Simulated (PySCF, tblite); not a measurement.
# C₃H₉FGe: geometry, infrared bands, NMR shifts and spin-spin couplings, part 2 of 2

tblite 0.8.0 and PySCF 2.14.0. Atoms count from 0. The steps go on from the part before.

## Step 5: J couplings: B3LYP/pcSseg-1+pcJ-1

What the job is given:

```
{"job": {"kind": "j", "xc": "B3LYP", "basis": "pcJ-1"}, "charge": 0, "multiplicity": 1}
C     -1.221714    -0.871525    -0.208259
C     -0.178374     0.032861     0.437023
C     -0.493976     1.504064     0.196293
Ge     1.648338    -0.443435    -0.231538
F      1.960864    -2.074853     0.344946
H     -2.211658    -0.663201     0.195302
H     -1.251664    -0.711824    -1.285881
H     -0.985471    -1.918587    -0.022456
H     -0.171864    -0.153515     1.516360
H     -1.471280     1.753160     0.607724
H      0.250014     2.142870     0.670084
H     -0.507492     1.724322    -0.870004
H      1.809241    -0.629733    -1.722705
H      2.824358     0.308924     0.350946
```

Level: B3LYP/pcJ-1 Ge:pcSseg-1 indirect spin-spin coupling, non-relativistic, gas phase.

The log of the run:

```text
coarse grid: 50504 points
cycle   1  E = -2296.3163240239  dE = -5.059e-01  |g| = 1.172e+00  |ddm| = 2.924e+00
cycle   2  E = -2296.0608338172  dE =  2.555e-01  |g| = 1.726e+00  |ddm| = 1.695e+00
cycle   3  E = -2296.4558048229  dE = -3.950e-01  |g| = 2.744e-01  |ddm| = 1.220e+00
cycle   4  E = -2296.4656557527  dE = -9.851e-03  |g| = 8.147e-02  |ddm| = 1.888e-01
cycle   5  E = -2296.4665170413  dE = -8.613e-04  |g| = 1.712e-02  |ddm| = 6.279e-02
cycle   6  E = -2296.4665884015  dE = -7.136e-05  |g| = 5.201e-03  |ddm| = 1.880e-02
cycle   7  E = -2296.4665939949  dE = -5.593e-06  |g| = 8.307e-04  |ddm| = 4.441e-03
final grid: 106616 points
cycle   8  E = -2296.4665554073  dE = -4.781e-08  |g| = 9.249e-04  |ddm| = 2.032e-03
cycle   9  E = -2296.4665553008  dE =  1.065e-07  |g| = 1.243e-03  |ddm| = 1.690e-03
cycle  10  E = -2296.4665555820  dE = -2.812e-07  |g| = 1.437e-04  |ddm| = 8.705e-04
cycle  11  E = -2296.4665555858  dE = -3.771e-09  |g| = 3.357e-05  |ddm| = 1.279e-04
cycle  12  E = -2296.4665555860  dE = -1.473e-10  |g| = 2.951e-06  |ddm| = 2.043e-05
converged SCF energy = -2296.4665555860

Indirect spin-spin couplings (Hz)
  i      j    bonds     total        FC       PSO       DSO        SD
  0 C    1 C    1     32.902    33.072    -0.445     0.274         -
  0 C    2 C    2     -0.724    -0.519    -0.229     0.024         -
  0 C    4 F    3     -1.070    -0.982     0.048    -0.029    -0.107
  0 C    5 H    1    135.347   133.488     1.110     0.749         -
  0 C    6 H    1    131.661   129.693     1.147     0.821         -
  0 C    7 H    1    133.157   131.274     1.071     0.812         -
  0 C    8 H    2     -3.383    -3.539     0.140     0.016         -
  0 C    9 H    3      3.516     3.464    -0.007     0.059         -
  0 C   10 H    3     12.386    12.394     0.394    -0.402         -
  0 C   11 H    3      2.800     2.735    -0.016     0.081         -
  0 C   12 H    3      0.427     0.480     0.021    -0.074         -
  0 C   13 H    3      4.387     4.935     0.268    -0.816         -
  1 C    2 C    1     32.966    33.027    -0.331     0.270         -
  1 C    4 F    2      6.105     4.705    -0.731    -0.249     2.380
  1 C    5 H    2     -2.963    -3.232     0.227     0.041         -
  1 C    6 H    2     -3.886    -4.133     0.135     0.112         -
  1 C    7 H    2     -3.465    -3.681     0.092     0.123         -
  1 C    8 H    1    139.882   137.650     0.848     1.384         -
  1 C    9 H    2     -3.089    -3.363     0.234     0.040         -
  1 C   10 H    2     -2.937    -3.162     0.134     0.091         -
  1 C   11 H    2     -3.861    -4.122     0.161     0.100         -
  1 C   12 H    2     13.125    13.793     0.034    -0.702         -
  1 C   13 H    2     14.330    15.032     0.005    -0.706         -
  2 C    4 F    3      1.641     2.675    -0.868    -0.521     0.355
  2 C    5 H    3      3.839     3.785     0.002     0.052         -
  2 C    6 H    3      2.850     2.773    -0.003     0.080         -
  2 C    7 H    3     13.141    13.138     0.400    -0.397         -
  2 C    8 H    2     -3.944    -4.101     0.155     0.002         -
  2 C    9 H    1    136.271   134.444     1.093     0.733         -
  2 C   10 H    1    130.143   128.164     1.204     0.776         -
  2 C   11 H    1    131.454   129.480     1.176     0.798         -
  2 C   12 H    3     -1.170    -0.971     0.089    -0.288         -
  2 C   13 H    3     -0.865    -0.753     0.050    -0.162         -
  4 F    5 H    4     -0.586    -0.511     0.952    -1.003    -0.024
  4 F    7 H    4      1.111     0.428    -0.564     1.359    -0.113
  4 F    8 H    3     -0.808    -1.147     0.573     0.060    -0.294
  4 F    9 H    4      6.441     7.318     0.644    -1.560     0.039
  4 F   10 H    4     -1.183     0.679     0.198    -1.919    -0.140
  4 F   11 H    4     -2.093    -0.278     0.340    -2.120    -0.035
  4 F   12 H    2     38.230    39.641     1.623    -1.986    -1.048
  4 F   13 H    2     37.211    38.726     1.604    -2.060    -1.060
  5 H    6 H    2    -13.079   -13.497     2.651    -2.233         -
  5 H    7 H    2    -13.704   -14.124     2.686    -2.266         -
  5 H    8 H    3      4.759     4.452     0.280     0.027         -
  5 H   10 H    4     -0.212    -0.267     1.468    -1.412         -
  5 H   12 H    4     -0.529    -0.160     1.088    -1.457         -
  5 H   13 H    4      5.853     6.977     1.194    -2.318         -
  6 H    7 H    2    -13.098   -13.677     2.592    -2.013         -
  6 H    8 H    3     15.410    15.164     2.681    -2.435         -
  6 H   12 H    4      0.596     0.047    -0.803     1.352         -
  6 H   13 H    4     -1.362     0.672     0.984    -3.019         -
  7 H    8 H    3      3.997     3.557     0.194     0.246         -
  7 H    9 H    4     -0.173    -0.237     1.449    -1.385         -
  7 H   10 H    4      2.827     2.877     1.710    -1.760         -
  7 H   12 H    4     -0.332     0.003     0.054    -0.389         -
  7 H   13 H    4     -1.385     0.739     1.015    -3.139         -
  8 H    9 H    3      5.508     5.208     0.285     0.015         -
  8 H   10 H    3      3.763     3.351     0.262     0.151         -
  8 H   11 H    3     16.398    16.154     2.698    -2.454         -
  8 H   12 H    3      3.936     6.541     1.572    -4.177         -
  8 H   13 H    3     -2.323    -1.427     0.232    -1.128         -
  9 H   10 H    2    -13.727   -14.125     2.737    -2.340         -
  9 H   11 H    2    -13.329   -13.732     2.679    -2.277         -
  9 H   13 H    4     -0.661    -0.229     1.011    -1.443         -
 10 H   11 H    2    -12.665   -13.212     2.695    -2.147         -
 10 H   12 H    4     -0.830     0.248     0.548    -1.626         -
 10 H   13 H    4      0.324    -0.063    -0.692     1.079         -
 11 H   13 H    4     -0.611     0.065     0.361    -1.036         -
 12 H   13 H    2     28.181    31.854     1.075    -4.748         -
```

It took 93 s on 1 thread of Arm Neoverse N1, shared host; peak memory 0.99 GiB.

A choice of the couplings up to four bonds, sorted by the number of bonds, with means over like pairs; isotopes 13C, 19F, 1H:

| pair | bonds | J (Hz) | Fermi contact (Hz) |
| --- | --- | --- | --- |
| C1–H8 | 1 | 139.9 | 137.7 |
| C0–H5 | 1 | 133.0 | 131.1 |
| C0–C1 | 1 | 32.9 | 33.0 |
| F4–H12 | 2 | 37.7 | 39.2 |
| H12–H13 | 2 | 28.2 | 31.9 |
| C1–H12 | 2 | 13.7 | 14.4 |
| H5–H6 | 2 | -13.3 | -13.7 |
| C1–F4 | 2 | 6.1 | 4.7 |
| C0–H8 | 2 | -3.7 | -3.8 |
| C1–H5 | 2 | -3.4 | -3.6 |
| H5–H8 | 3 | 8.3 | 8.0 |
| C0–H9 | 3 | 6.4 | 6.4 |

The spin-dipole term was solved for some atoms only; pairs without it lack that part.

The response was solved for the nuclei of C, F, H alone, so couplings that need other nuclei can be missing.

Quadrupole couplings from the field gradients of the same density:

| atom | isotope | eQq/h (MHz) | η |
| --- | --- | --- | --- |
| Ge3 | 73Ge | -103.1 | 0.01 |

Shifts (PBE0/pcSseg-1, unscaled) and these couplings together give the proton spectrum at 300 MHz below.

1H NMR δ 5.44 (d, J = 37.7 Hz, 2H), 1.88 (sept, J = 8.3 Hz, 1H), 1.33 (d, J = 8.3 Hz, 6H). The letters are first-order; like nuclei with unlike couplings give more lines.

## Step 6: Summary of results

What follows sums up all 2 parts.

| quantity | value |
| --- | --- |
| strongest single infrared mode (GFN2-xTB) | 1940 cm⁻¹, 583 km/mol |
| zero-point energy (GFN2-xTB) | 67.5 kcal/mol |
| 13C shifts against TMS (PBE0/pcSseg-1, means over atoms taken as alike) | 28.0, 19.6 ppm |
| 1H shifts against TMS (PBE0/pcSseg-1, means over atoms taken as alike) | 5.44, 1.88, 1.33 ppm |
| 73Ge shifts against GeMe4 (PBE0/pcSseg-1) | 41 ppm |
| 19F shifts against CFCl3 (PBE0/pcSseg-1) | -257.9 ppm |
| surface potential, least and greatest | -1.58 V and 1.46 V |
| largest coupling of the table (B3LYP/pcSseg-1+pcJ-1) | 1J(C,H) C1–H8, 139.9 Hz |

What this shows: The optimisation took 135 steps and gained 0.620 eV; among the close pairs (by a distance rule), C1–Ge3 changed most, from 1.960 to 2.003 Å. All 36 modes are real, so the xTB geometry is a minimum. The strongest single mode, at 1940 cm⁻¹, moves mainly H12 and H13. GFN2-xTB is a fitted tight-binding method: band positions and strengths are rough. Its intensities can rank the bands wrongly. At PBE0/pcSseg-1: The largest span, 273 ppm, is at Ge3, where the paramagnetic term is -1465 ppm. Of the pairs tabulated at B3LYP/pcSseg-1+pcJ-1, C1–H8 couples most strongly (139.9 Hz; Fermi contact 137.7 Hz). Couplings across rotatable bonds belong to this one conformer; where others are populated, the observed values are averages. Spin-orbit coupling is left out, which matters for shieldings and couplings at and beside the heavy atoms.
